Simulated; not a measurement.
# MoIr4: what a guessed cell relaxes into, part 2 of 3

The task: take a trial cell of MoIr4 to zero force and stress.

DFT PBE, scalar-relativistic, plane waves, PAW.

## Step 3: A loose first relaxation

File input.yaml:

```yaml
crystal:
  lattice:
    - [3.47605579, 0.0, 0.0]
    - [-1.73802789, 3.01035262, 0.0]
    - [0.0, 0.0, 7.09959003]
  atoms:
    - { symbol: Mo, position: [0.66666667, 0.33333333, 0.5] }
    - { symbol: Ir, position: [0.33333333, 0.66666667, 0.5] }
    - { symbol: Ir, position: [0.0, 0.0, 0.16098778] }
    - { symbol: Ir, position: [0.0, 0.0, 0.83901222] }
    - { symbol: Ir, position: [0.0, 0.0, 0.5] }
basis:
  ecutwfc: 420
kpoints:
  mp_grid: { grid: [6, 6, 4] }
hamiltonian:
  xc: pbe
scf:
  occupations: { method: gaussian, width: 0.1 }
  lower_state_search: "off"
output:
  forces: true
  stress: true
  eigenvalues: true
relax:
  adjacent_minimum: "off"
  f_tol: 0.04
  max_steps: 70
  cell: { stress_tol: 0.4 }
```

Launch:

```console
> dft run input.yaml --threads 1 --pin off --max-ram 2560MiB --backend cpu --events-out ev --progress --plain --runs-dir out
```

Standard output:

```text
Warning: RAYON_NUM_THREADS=1 ignored (pool sized by the plan → 1); use --threads N
Engine: dft, aarch64-unknown-linux-gnu
Pseudopotentials: kind: paw
Pseudopotential: Mo, paw, valence charge 14, recommended cutoff 420 eV (normal), Mo.paw
Pseudopotential: Ir, paw, valence charge 17, recommended cutoff 420 eV (normal), Ir.paw
Functional definition: PBE
  parameter kappa = 0.804
  parameter beta = 0.06672455060314922
  exchange = pbe_x(kappa = kappa, mu = beta*pi^2/3)
  correlation = pbe_c(beta = beta)
Crystal: 5 atoms, lattice volume = 74.291 Å³
Basis set: ecut = 420 eV, 1445 PW (Γ), exchange–correlation on 48×48×96 points (8 copies of the dense FFT grid, shifted against one another)
Bands: 50, of which v1, the nominal top of the filled ones, is band 41 counted from 1 (40 counted from 0)
Symmetry: 12 space group operations
Space group: P-6m2 (ITA 187), of the structure as read, at distance tolerance 4.2e-5 Å
k-points: 21 of 144 (time reversal used)
Non-local potential: Mo, projectors of the file, l = 0: 3, l = 1: 2, l = 2: 2, l = 3: 1
Non-local potential: Ir, projectors of the file, l = 0: 3, l = 1: 2, l = 2: 2, l = 3: 1
PAW form: soft (Blöchl's): semilocal exchange-correlation on the pseudo side does not see the compensation charge
PAW one-centre angular grid: Mo, 590 points (default); XC on 64 Gauss nodes
PAW one-centre angular grid: Ir, 590 points (default); XC on 64 Gauss nodes
Initial density: superposition of atomic densities (neutral atoms: chi_scale 0, normalization atom), corrected by the library's trained network
Initial wavefunctions: pseudopotential atomic-orbital guess
Functional: x = pbe(κ = 0.804, μ = 0.2195149727645171), c = pbe(β = 0.06672455060314922)
SCF iter   1: F=—  HF=-52652.098892 eV  |F-HF|=—  |Δ(HF+E_count)|=         —  Δρ=5.01e-2  dr2=4.57e0  ethr=1.77e-3  ⟨swp⟩=7.5  Hψ=4421  notcnv=0
preconditioner: auto → Kerker (q_TF=auto, 2.774 Å⁻¹)  [metal: Δε(μ)=0.004 eV  Ē_g=8.227 eV  σ=0.100 eV  W_gap=0.02  n_scr=36 (ndim 8)  ℏωp=27.9 eV  f_vac=0.000  D(μ)=7.23/eV (n_scr^D=98)]
SCF iter   2: F=—  HF=-52651.875004 eV  |F-HF|=—  |Δ(HF+E_count)|=   2.24e-1  Δρ=2.68e-2  dr2=1.63e0  ethr=1.77e-3  ⟨swp⟩=2.0  Hψ=1320  notcnv=0  defer=17
SCF iter   3: F=—  HF=-52651.729718 eV  |F-HF|=—  |Δ(HF+E_count)|=   1.45e-1  Δρ=4.71e-3  dr2=1.15e-1  ethr=1.77e-3  ⟨swp⟩=2.0  Hψ=1133  notcnv=0  defer=17
SCF iter   4: F=—  HF=-52651.722294 eV  |F-HF|=—  |Δ(HF+E_count)|=   7.42e-3  Δρ=1.95e-3  dr2=4.98e-3  ethr=1.40e-4  ⟨swp⟩=1.0  Hψ=1209  notcnv=0  defer=45
SCF iter   5: F=—  HF=-52651.722132 eV  |F-HF|=—  |Δ(HF+E_count)|=   1.61e-4  Δρ=6.28e-4  dr2=4.22e-4  ethr=6.07e-6  ⟨swp⟩=2.0  Hψ=1265  notcnv=0  defer=45
SCF iter   6: F=—  HF=-52651.722054 eV  |F-HF|=—  |Δ(HF+E_count)|=   7.84e-5  Δρ=2.22e-4  dr2=6.35e-5  ethr=5.15e-7  ⟨swp⟩=2.0  Hψ=1380  notcnv=0  defer=45
SCF iter   7: F=—  HF=-52651.722026 eV  |F-HF|=—  |Δ(HF+E_count)|=   2.81e-5  Δρ=7.55e-5  dr2=6.25e-6  ethr=7.75e-8  ⟨swp⟩=2.0  Hψ=1319  notcnv=0  defer=45
SCF iter   8: F=—  HF=-52651.722026 eV  |F-HF|=—  |Δ(HF+E_count)|=   2.05e-7  Δρ=1.72e-5  dr2=3.19e-7  ethr=7.63e-9  ⟨swp⟩=2.0  Hψ=1348  notcnv=0  defer=45
SCF iter   9: F=-52651.722026 eV  HF=-52651.722026 eV  |F-HF|=2.54e-8  |Δ(HF+E_count)|=   4.50e-8  Δρ=5.84e-6  dr2=5.03e-8  ethr=1.22e-10  ⟨swp⟩=12.0  Hψ=4421  notcnv=0
SCF 1 converged in 9 iterations: F = -52651.722026 eV  dr2 = 5.03e-8
relax step   1: F+E_penalty+E_count = -52651.72202591 eV  Δ(F+E_penalty+E_count) = +0.000e0 eV  max|allowed force component| = 1.330e0 eV/Å  Δτ_max = 0.0000 Å  P = +269.296 GPa  Ω = 74.291 Å³  (9 SCF iters, dr2 threshold 1.00e-7 eV, accepted)
Crystal: 5 atoms, lattice volume = 82.303 Å³
Basis set: ecut = 420 eV, 1571 PW (Γ), exchange–correlation on 48×48×96 points (8 copies of the dense FFT grid, shifted against one another)
Initial density: handed on by an earlier stage of this run
Initial wavefunctions: those handed on with the density
SCF iter   1: F=—  HF=-52666.100893 eV  |F-HF|=—  |Δ(HF+E_count)|=         —  Δρ=2.91e-2  dr2=2.74e0  ethr=3.10e-3  ⟨swp⟩=6.5  Hψ=3774  notcnv=0
preconditioner: auto → Kerker (q_TF=auto, 2.727 Å⁻¹)  [metal: Δε(μ)=0.040 eV  Ē_g=7.351 eV  σ=0.100 eV  W_gap=0.22  n_scr=36 (ndim 8)  ℏωp=26.5 eV  f_vac=0.006  D(μ)=6.09/eV (n_scr^D=68)]
SCF iter   2: F=—  HF=-52665.984385 eV  |F-HF|=—  |Δ(HF+E_count)|=   1.17e-1  Δρ=1.53e-2  dr2=9.28e-1  ethr=3.10e-3  ⟨swp⟩=1.0  Hψ=1218  notcnv=0
SCF iter   3: F=—  HF=-52665.922155 eV  |F-HF|=—  |Δ(HF+E_count)|=   6.22e-2  Δρ=3.02e-3  dr2=7.72e-3  ethr=1.13e-3  ⟨swp⟩=2.0  Hψ=1113  notcnv=0  defer=12
SCF iter   4: F=—  HF=-52665.920301 eV  |F-HF|=—  |Δ(HF+E_count)|=   1.85e-3  Δρ=1.31e-3  dr2=8.47e-3  ethr=9.42e-6  ⟨swp⟩=2.0  Hψ=1641  notcnv=0  defer=41
SCF iter   5: F=—  HF=-52665.919826 eV  |F-HF|=—  |Δ(HF+E_count)|=   4.75e-4  Δρ=3.67e-4  dr2=1.91e-4  ethr=9.42e-6  ⟨swp⟩=1.0  Hψ=1005  notcnv=0  defer=41
SCF iter   6: F=—  HF=-52665.919806 eV  |F-HF|=—  |Δ(HF+E_count)|=   2.05e-5  Δρ=1.63e-4  dr2=4.49e-5  ethr=2.33e-7  ⟨swp⟩=2.0  Hψ=1242  notcnv=0  defer=44
SCF iter   7: F=—  HF=-52665.919806 eV  |F-HF|=—  |Δ(HF+E_count)|=   4.00e-7  Δρ=3.65e-5  dr2=2.55e-6  ethr=5.48e-8  ⟨swp⟩=2.0  Hψ=1208  notcnv=0  defer=44
SCF iter   8: F=-52665.919806 eV  HF=-52665.919806 eV  |F-HF|=2.32e-7  |Δ(HF+E_count)|=   1.47e-8  Δρ=1.21e-5  dr2=3.66e-7  ethr=6.10e-10  ⟨swp⟩=11.5  Hψ=4338  notcnv=0
SCF 2 converged in 8 iterations: F = -52665.919806 eV  dr2 = 3.66e-7
relax step   2: F+E_penalty+E_count = -52665.91980577 eV  Δ(F+E_penalty+E_count) = -1.420e1 eV  max|allowed force component| = 9.821e-1 eV/Å  Δτ_max = 0.0062 Å  P = +168.595 GPa  Ω = 82.303 Å³  energy of the carried Pulay correction = -6.870e-3 eV  (8 SCF iters, dr2 threshold 5.00e-7 eV, accepted)
Crystal: 5 atoms, lattice volume = 90.548 Å³
Basis set: ecut = 420 eV, 1801 PW (Γ), exchange–correlation on 48×48×96 points (8 copies of the dense FFT grid, shifted against one another)
iter 1 solved again at ethr=2.02e-3 eV; its pass at ethr=3.10e-3 eV (dr2=1.65e0 eV) is discarded
SCF iter   1: F=—  HF=-52675.399458 eV  |F-HF|=—  |Δ(HF+E_count)|=         —  Δρ=2.20e-2  dr2=1.66e0  ethr=2.02e-3  ⟨swp⟩=1.0  Hψ=4973  notcnv=0
preconditioner: auto → LDOS  [metal: Δε(μ)=0.037 eV  Ē_g=6.583 eV  σ=0.100 eV  W_gap=0.20  n_scr=36 (ndim 8)  ℏωp=25.3 eV  f_vac=0.023  D(μ)=6.45/eV (n_scr^D=68)  β→1.0]
SCF iter   2: F=—  HF=-52675.319971 eV  |F-HF|=—  |Δ(HF+E_count)|=   7.95e-2  Δρ=5.42e-3  dr2=2.40e-2  ethr=2.02e-3  ⟨swp⟩=2.0  Hψ=1202  notcnv=0
SCF iter   3: F=—  HF=-52675.317083 eV  |F-HF|=—  |Δ(HF+E_count)|=   2.89e-3  Δρ=2.62e-3  dr2=1.29e-2  ethr=2.93e-5  ⟨swp⟩=2.0  Hψ=2051  notcnv=0
SCF iter   4: F=—  HF=-52675.315442 eV  |F-HF|=—  |Δ(HF+E_count)|=   1.64e-3  Δρ=8.31e-4  dr2=1.38e-3  ethr=1.58e-5  ⟨swp⟩=2.0  Hψ=1245  notcnv=0
SCF iter   5: F=—  HF=-52675.315275 eV  |F-HF|=—  |Δ(HF+E_count)|=   1.67e-4  Δρ=1.45e-4  dr2=2.58e-5  ethr=1.69e-6  ⟨swp⟩=2.2  Hψ=1631  notcnv=0
SCF iter   6: F=—  HF=-52675.315245 eV  |F-HF|=—  |Δ(HF+E_count)|=   2.96e-5  Δρ=4.27e-5  dr2=1.95e-6  ethr=3.14e-8  ⟨swp⟩=2.2  Hψ=1350  notcnv=0
SCF iter   7: F=-52675.315245 eV  HF=-52675.315245 eV  |F-HF|=2.03e-8  |Δ(HF+E_count)|=   5.83e-8  Δρ=8.04e-6  dr2=5.98e-8  ethr=6.10e-10  ⟨swp⟩=9.9  Hψ=4321  notcnv=0
SCF 3 converged in 7 iterations: F = -52675.315245 eV  dr2 = 5.98e-8
relax step   3: F+E_penalty+E_count = -52675.31524538 eV  Δ(F+E_penalty+E_count) = -9.395e0 eV  max|allowed force component| = 5.535e-1 eV/Å  Δτ_max = 0.0070 Å  P = +103.084 GPa  Ω = 90.548 Å³  energy of the carried Pulay correction = -1.325e-2 eV  (7 SCF iters, dr2 threshold 5.00e-7 eV, accepted)
[... from here on, the SCF cycles and remarks between the steps are left out ...]
relax step   4: F+E_penalty+E_count = -52681.14580548 eV  Δ(F+E_penalty+E_count) = -5.831e0 eV  max|allowed force component| = 4.200e-1 eV/Å  Δτ_max = 0.0075 Å  P = +66.214 GPa  Ω = 95.882 Å³  energy of the carried Pulay correction = -1.705e-2 eV  (7 SCF iters, dr2 threshold 5.00e-7 eV, accepted)
relax step   5: F+E_penalty+E_count = -52684.52369653 eV  Δ(F+E_penalty+E_count) = -3.378e0 eV  max|allowed force component| = 1.631e-2 eV/Å  Δτ_max = 0.0052 Å  P = +29.143 GPa  Ω = 104.951 Å³  energy of the carried Pulay correction = -2.300e-2 eV  (7 SCF iters, dr2 threshold 5.00e-7 eV, accepted)
relax step   6: F+E_penalty+E_count = -52685.58233191 eV  Δ(F+E_penalty+E_count) = -1.059e0 eV  max|allowed force component| = 7.959e-2 eV/Å  Δτ_max = 0.0012 Å  P = +3.563 GPa  Ω = 113.032 Å³  energy of the carried Pulay correction = -2.783e-2 eV  (7 SCF iters, dr2 threshold 5.00e-7 eV, accepted)
relax step   7: F+E_penalty+E_count = -52685.60245648 eV  Δ(F+E_penalty+E_count) = -2.012e-2 eV  max|allowed force component| = 5.450e-2 eV/Å  Δτ_max = 0.0017 Å  P = +0.102 GPa  Ω = 114.183 Å³  energy of the carried Pulay correction = -2.849e-2 eV  (5 SCF iters, dr2 threshold 5.00e-7 eV, accepted)
relax step   8: F+E_penalty+E_count = -52685.60258221 eV  Δ(F+E_penalty+E_count) = -1.257e-4 eV  max|allowed force component| = 1.993e-2 eV/Å  Δτ_max = 0.0010 Å  P = -0.010 GPa  Ω = 114.197 Å³  energy of the carried Pulay correction = -2.850e-2 eV  (4 SCF iters, dr2 threshold 1.86e-7 eV, accepted)
relax step   9: F+E_penalty+E_count = -52686.87427268 eV  Δ(F+E_penalty+E_count) = -1.272e0 eV  max|allowed force component| = 3.182e-2 eV/Å  Δτ_max = 0.0000 Å  P = +14.344 GPa  Ω = 114.197 Å³  stress off target by 2.02e1 GPa  SCF on the basis re-selected at this cell (its energy is not comparable with the rows above)  (8 SCF iters)
relax step  10: F+E_penalty+E_count = -52687.36590386 eV  Δ(F+E_penalty+E_count) = -4.916e-1 eV  max|allowed force component| = 8.207e-3 eV/Å  Δτ_max = 0.0027 Å  P = +5.433 GPa  Ω = 119.861 Å³  energy of the carried Pulay correction = -2.197e-3 eV  (6 SCF iters, dr2 threshold 5.00e-7 eV, accepted)
relax step  11: F+E_penalty+E_count = -52687.34717905 eV  Δ(F+E_penalty+E_count) = +1.872e-2 eV  max|allowed force component| = 1.281e0 eV/Å  Δτ_max = 0.0403 Å  P = -4.423 GPa  Ω = 128.687 Å³  energy of the carried Pulay correction = -8.028e-3 eV  (8 SCF iters, dr2 threshold 5.00e-7 eV, rejected (line search))
relax step  12: F+E_penalty+E_count = -52687.46552755 eV  Δ(F+E_penalty+E_count) = -9.962e-2 eV  max|allowed force component| = 1.230e-1 eV/Å  Δτ_max = 0.0046 Å  P = +1.285 GPa  Ω = 123.212 Å³  energy of the carried Pulay correction = -4.007e-3 eV  (9 SCF iters, accepted)
relax step  13: F+E_penalty+E_count = -52687.47269823 eV  Δ(F+E_penalty+E_count) = -7.171e-3 eV  max|allowed force component| = 3.653e-3 eV/Å  Δτ_max = 0.0024 Å  P = +0.090 GPa  Ω = 124.352 Å³  energy of the carried Pulay correction = -4.722e-3 eV  (5 SCF iters, dr2 threshold 5.00e-7 eV, accepted)
Basis set: ecut = 420 eV, 2417 PW (Γ), exchange–correlation on 64×64×96 points (8 copies of the dense FFT grid, shifted against one another)
iter 1 solved again at ethr=1.53e-7 eV; its pass at ethr=3.10e-3 eV (dr2=1.26e-4 eV) is discarded
SCF iter   1: F=—  HF=-52687.470591 eV  |F-HF|=—  |Δ(HF+E_count)|=         —  Δρ=4.57e-4  dr2=1.12e-5  ethr=1.53e-7  ⟨swp⟩=4.1  Hψ=6784  notcnv=0
preconditioner: auto → LDOS  [metal: Δε(μ)=0.005 eV  Ē_g=4.607 eV  σ=0.100 eV  W_gap=0.03  n_scr=34 (ndim 8)  ℏωp=21.6 eV  f_vac=0.142  D(μ)=9.71/eV (n_scr^D=110)  β→1.0]
SCF iter   2: F=—  HF=-52687.475006 eV  |F-HF|=—  |Δ(HF+E_count)|=   4.42e-3  Δρ=3.99e-5  dr2=3.48e-6  ethr=1.37e-8  ⟨swp⟩=3.0  Hψ=2027  notcnv=0
SCF iter   3: F=—  HF=-52687.475021 eV  |F-HF|=—  |Δ(HF+E_count)|=   1.50e-5  Δρ=1.98e-5  dr2=4.00e-7  ethr=4.25e-9  ⟨swp⟩=2.0  Hψ=1479  notcnv=0
SCF iter   4: F=—  HF=-52687.475022 eV  |F-HF|=—  |Δ(HF+E_count)|=   6.82e-7  Δρ=6.97e-6  dr2=1.23e-7  ethr=4.88e-10  ⟨swp⟩=2.1  Hψ=1573  notcnv=0
SCF iter   5: F=—  HF=-52687.475022 eV  |F-HF|=—  |Δ(HF+E_count)|=   1.43e-7  Δρ=3.64e-6  dr2=2.10e-8  ethr=1.50e-10  ⟨swp⟩=2.0  Hψ=1312  notcnv=0
SCF iter   6: F=-52687.475022 eV  HF=-52687.475022 eV  |F-HF|=1.59e-9  |Δ(HF+E_count)|=   3.95e-8  Δρ=8.71e-7  dr2=1.47e-9  ethr=3.90e-12  ⟨swp⟩=3.8  Hψ=3926  notcnv=0
SCF 14 converged in 6 iterations: F = -52687.475022 eV  dr2 = 1.47e-9
relax step  14: F+E_penalty+E_count = -52687.47502229 eV  Δ(F+E_penalty+E_count) = -2.324e-3 eV  max|allowed force component| = 3.022e-3 eV/Å  Δτ_max = 0.0000 Å  P = +0.026 GPa  Ω = 124.352 Å³  stress off target by 4.08e-2 GPa  SCF on the basis re-selected at this cell (its energy is not comparable with the rows above)  (6 SCF iters)
basis re-selected at this cell: Δ(F+E_penalty+E_count) = -2.324e-3 eV, ΔP = -0.063 GPa vs the last step (what re-selecting the basis moved, of the pressure what is left beyond the Pulay correction that the steps carried, after the strain that the cell walked since its last selection, with what the two solves' SCF thresholds leave and, on support functions, any second-order correction that the steps lacked; it is no measure of the basis error at this ecutwfc). The dense FFT grid was sized anew with the basis: this SCF ran on 32×32×48 points, the steps before it on 30×30×48, so part of this shift can come from that change (see relax.cell in the input reference). This SCF's stress stands 4.08e-2 GPa from its target on what of the cell is left free (relax.cell.stress_tol is 4.00e-1 GPa) and its largest allowed force component is 3.02e-3 eV/Å (relax.f_tol is 4.00e-2 eV/Å): within both
SCF converged after 6 iterations
Free energy (F): -52687.475022 eV
Harris-Foulkes:  -52687.475022 eV  (|F-HF|=1.59e-9)
Internal energy: -52687.426464 eV  (E = F + TS)
E sigma→0 (E₀):  -52687.450743 eV
Entropy (-TS):   -0.048558 eV (-9.712 meV/atom)
Fermi energy:    11.904006 eV
--- Per-component energies (eV) ---
  E_band       = -1387.008033
  E_kinetic    = 2921.560682
  E_local      = -11337.699688  (includes V_loc(G=0)·N_el)
  E_nonlocal   = 443.046551
  E_hartree    = 4537.404459
  E_xc         = -1243.727765
  E_vxc        = -1413.228744  (∫ρ·V_xc dr)
  E_paw        = -40097.595689  (= ΣΔE_a)
  E_vpaw       = -1075.498937  (= ΣTr[D̂ρ^β])
  E_aug_tail   = 0.000303  (compensation charges beyond the density's cutoff)
  E_ewald      = -7910.415317
  E_smearing   = -0.048558  (= −TS)
  E_closure    = -0.000000  (closes the sum)
  Σ components = -52687.475022   (vs F -52687.475022, Δ=0.00e0)
--- Forces (eV/Å), atoms counted from 1 ---
  atom   1  Mo    -0.00000000     0.00000000     0.00000000
  atom   2  Ir     0.00000000     0.00000000    -0.00000000
  atom   3  Ir    -0.00000000     0.00000000     0.00302207
  atom   4  Ir    -0.00000000    -0.00000000    -0.00302207
  atom   5  Ir    -0.00000000     0.00000000     0.00000000
  max |Σ_I F_I| component: 6.01e-17 eV/Å
--- Stress (GPa, compression-positive) ---
        0.040764       0.000000       0.000000
        0.000000       0.040764      -0.000000
        0.000000      -0.000000      -0.002237
  P = ⅓ Tr σ = 0.0264 GPa (0.264 kbar)
--- Band table (eV; the first three rows and the last of 21) ---
  k-point 0: bands = ["-80.8278", "-79.8658", "-79.7639", "-79.6437", "-49.5434", "-38.0913", "-37.9304", "-37.7395", "-37.7395", "-36.8535", "-36.8535", "-36.5254", "-36.5059", "-36.3218", "-36.3218", "-36.1822", "-36.1822", "-23.7555", "-23.5320", "-23.5320", "3.8366", "4.9813", "7.4367", "7.4367", "8.0732", "8.0732", "8.5029", "8.5038", "8.5038", "9.3331", "9.3331", "9.3507", "9.3507", "9.8906", "10.4432", "10.4432", "10.6731", "10.6731", "11.3657", "11.6101", "11.6101", "11.6740", "11.7488", "12.5744", "12.8647", "12.8647", "13.4552", "13.4552", "18.4426", "18.4426"]
  k-point 1: bands = ["-80.8277", "-79.8658", "-79.7650", "-79.6428", "-49.5434", "-38.3087", "-37.7394", "-37.7394", "-37.6205", "-36.8535", "-36.8535", "-36.6092", "-36.5164", "-36.3233", "-36.3233", "-36.1808", "-36.1808", "-23.7555", "-23.5320", "-23.5320", "4.0119", "5.3209", "7.0684", "7.0684", "8.4441", "8.4441", "8.5048", "8.6483", "8.6483", "8.7698", "9.2643", "9.2643", "9.5371", "9.5371", "9.9728", "10.4297", "10.4297", "10.7529", "10.7529", "11.5455", "11.5455", "11.8173", "12.5425", "12.5425", "12.7824", "13.2594", "13.2594", "13.6144", "18.3005", "19.0203"]
  k-point 2: bands = ["-80.8276", "-79.8658", "-79.7660", "-79.6419", "-49.5434", "-38.4109", "-37.7393", "-37.7393", "-37.3887", "-36.8534", "-36.8534", "-36.7400", "-36.5170", "-36.3247", "-36.3247", "-36.1795", "-36.1795", "-23.7555", "-23.5320", "-23.5320", "4.1461", "6.6061", "6.6121", "6.8649", "6.8649", "8.4856", "8.4856", "8.7912", "8.8808", "8.8808", "9.2052", "9.2052", "9.4404", "10.0859", "10.0859", "10.1796", "10.1796", "10.8935", "10.8935", "11.4464", "11.4464", "11.9732", "12.0467", "12.0467", "13.1866", "13.1866", "13.2681", "14.1210", "18.0593", "19.8222"]
  k-point 20: bands = ["-80.8268", "-79.8667", "-79.7660", "-79.6419", "-49.5468", "-38.4101", "-37.7547", "-37.6940", "-37.3877", "-36.9050", "-36.8204", "-36.7397", "-36.5189", "-36.3251", "-36.3248", "-36.1799", "-36.1798", "-23.7572", "-23.5360", "-23.5355", "5.8868", "5.9330", "6.1877", "6.5861", "6.5908", "6.6355", "6.7673", "8.6001", "9.5006", "9.6038", "9.6941", "9.8785", "10.5322", "10.5441", "10.5737", "10.5822", "11.0167", "11.4171", "11.5953", "11.7588", "12.0305", "12.4350", "12.4513", "12.4930", "12.8281", "12.8878", "13.5551", "13.9192", "14.0123", "15.2668"]
--- Relaxed structure (12 steps of the walk, 11 accepted, 2 SCFs on fresh bases) ---
  F+E_penalty+E_count = -52687.47502229 eV   max|allowed force component| = 3.022e-3 eV/Å   (the final SCF, on the basis selected at the relaxed cell)
  cell:  # Å, volume = 124.3522 Å³
    - [4.527793336388862, -3.760185341499934e-9, -1.544298223034099e-26]
    - [-2.263896664938015, 3.9211840542787475, 1.6104200976487673e-17]
    - [2.1141768844760833e-33, 3.7980010679224716e-17, 7.004054064149835]
  atoms:
    - { symbol: Mo, position: [0.6666666666666664, 0.33333333333333326, 0.49999999999999994] }
    - { symbol: Ir, position: [0.33333333333333326, 0.6666666666666667, 0.49999999999999994] }
    - { symbol: Ir, position: [-6.126457468189004e-21, -1.2252914953999497e-20, 0.16070700105441393] }
    - { symbol: Ir, position: [6.12645746818573e-21, 1.2252914954000653e-20, 0.8392929989455861] }
    - { symbol: Ir, position: [1.925929944387236e-33, -7.703719777548943e-34, 0.49999999999999994] }
```

Run time: 1.8 min. Hardware: 1 thread of Arm Neoverse V2, shared host; peak memory 0.41 GiB.

Relaxation path:

| step | energy from step 1 (eV/cell) | largest force component (eV/Å) | pressure (GPa) | volume (Å³) |
| --- | --- | --- | --- | --- |
| 1 | 0.0000 | 1.3304 | 269.30 | 74.29 |
| 2 | -14.1978 | 0.9820 | 168.60 | 82.30 |
| 3 | -23.5932 | 0.5535 | 103.08 | 90.55 |
| 4 | -29.4238 | 0.4200 | 66.21 | 95.88 |
| 5 | -32.8017 | 0.0163 | 29.14 | 104.95 |
| 6 | -33.8603 | 0.0796 | 3.56 | 113.03 |
| 7 | -33.8804 | 0.0545 | 0.10 | 114.18 |
| 8 | -33.8806 | 0.0199 | -0.01 | 114.20 |
| 9 | -35.1522 | 0.0318 | 14.34 | 114.20 |
| 10 | -35.6439 | 0.0082 | 5.43 | 119.86 |
| 11 | -35.6252 | 1.2811 | -4.42 | 128.69 |
| 12 | -35.7435 | 0.1230 | 1.28 | 123.21 |
| 13 | -35.7507 | 0.0037 | 0.09 | 124.35 |
| 14 | -35.7530 | 0.0030 | 0.03 | 124.35 |

Step 1 is the start. Steps 9, 14 each repeat the geometry before them on a plane-wave basis chosen anew, so the energy can jump there without any move. Step 11 was tried and not accepted.

|  | before | after | change |
| --- | --- | --- | --- |
| a (Å) | 3.476 | 4.528 | +30.3 % |
| b (Å) | 3.476 | 4.528 | +30.3 % |
| c (Å) | 7.100 | 7.004 | -1.3 % |
| volume (Å³/atom) | 14.86 | 24.87 | +67.4 % |
| shortest distance (Å) | 2.007 | 2.251 | +12.2 % |
| space group (0.01 Å) | P-6m2 | P-6m2 | same |

Forces and stress were held to the start's 12 operations: a distortion of lower symmetry was not tested.

(Continued in part 3 of 3.)
